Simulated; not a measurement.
**C3H4BClS: geometry optimisation**

Method: RKS PBE-D4/def2-SVP; program: unnamed code.

## Step 1: Where the work starts

SMILES `ClC1=CCSB1`, 10 atoms, charge 0, spin multiplicity 1.

Atoms are counted from 1 here; the program's logs count them from 0.

Bond lengths: Cl1–C2 1.742 Å, C2–C3 1.363 Å, C2–B6 1.553 Å, C3–C4 1.490 Å, C3–H7 1.102 Å, C4–S5 1.844 Å, C4–H8 1.112 Å, C4–H9 1.113 Å, S5–B6 1.789 Å, B6–H10 1.208 Å. Angles: Cl1–C2–C3 122.4°, Cl1–C2–B6 123.7°, C3–C2–B6 114.0°, C2–C3–C4 115.4°, C2–C3–H7 124.2°, C4–C3–H7 120.4°, C3–C4–S5 108.8°, C3–C4–H8 112.5°, C3–C4–H9 112.2°, S5–C4–H8 108.3°, S5–C4–H9 108.3°, H8–C4–H9 106.5°, C4–S5–B6 93.0°, C2–B6–S5 108.8°, C2–B6–H10 129.1°, S5–B6–H10 122.1°.

Coordinates:

```xyz
10
C3H4BClS
Cl    1.8046   -0.4954   -2.1381
C     0.7045   -0.0415   -0.8664
C     0.1748   -0.9515   -0.0009
C    -0.7436   -0.3937    1.0311
S    -0.8746    1.4299    0.7885
B     0.2390    1.4175   -0.6111
H     0.3894   -2.0322   -0.0307
H    -1.7655   -0.8288    0.9717
H    -0.3788   -0.5826    2.0650
H     0.5332    2.4272   -1.2062
```

## Step 2: Relaxation

input.yaml reads:

```yaml
crystal:
  periodic: [false, false, false]
  atoms:
    - { symbol: Cl, position_ang: [1.80461, -0.495427, -2.138089] }
    - { symbol: C, position_ang: [0.704524, -0.041543, -0.86636] }
    - { symbol: C, position_ang: [0.174834, -0.951455, -0.000899] }
    - { symbol: C, position_ang: [-0.743624, -0.393657, 1.031093] }
    - { symbol: S, position_ang: [-0.874551, 1.429935, 0.788498] }
    - { symbol: B, position_ang: [0.238989, 1.417532, -0.61106] }
    - { symbol: H, position_ang: [0.389405, -2.03225, -0.030674] }
    - { symbol: H, position_ang: [-1.765503, -0.828767, 0.97172] }
    - { symbol: H, position_ang: [-0.378755, -0.582642, 2.065041] }
    - { symbol: H, position_ang: [0.533171, 2.427174, -1.20617] }
basis:
  gaussian: { orbitals: def2-SVP }
hamiltonian:
  xc: pbe
  dispersion: d4
output:
  forces: true
relax:
  f_tol: 0.003
  max_steps: 120
```

Started as:

```bash
$ dft run input.yaml --threads 1 --pin off --max-ram 2560MiB --backend cpu --events-out ev --progress --plain --runs-dir out
```

Q: Estimate wall time and peak memory on 1 thread of Arm Neoverse V2, shared host.

About 23 s, with a peak of 0.15 GiB.
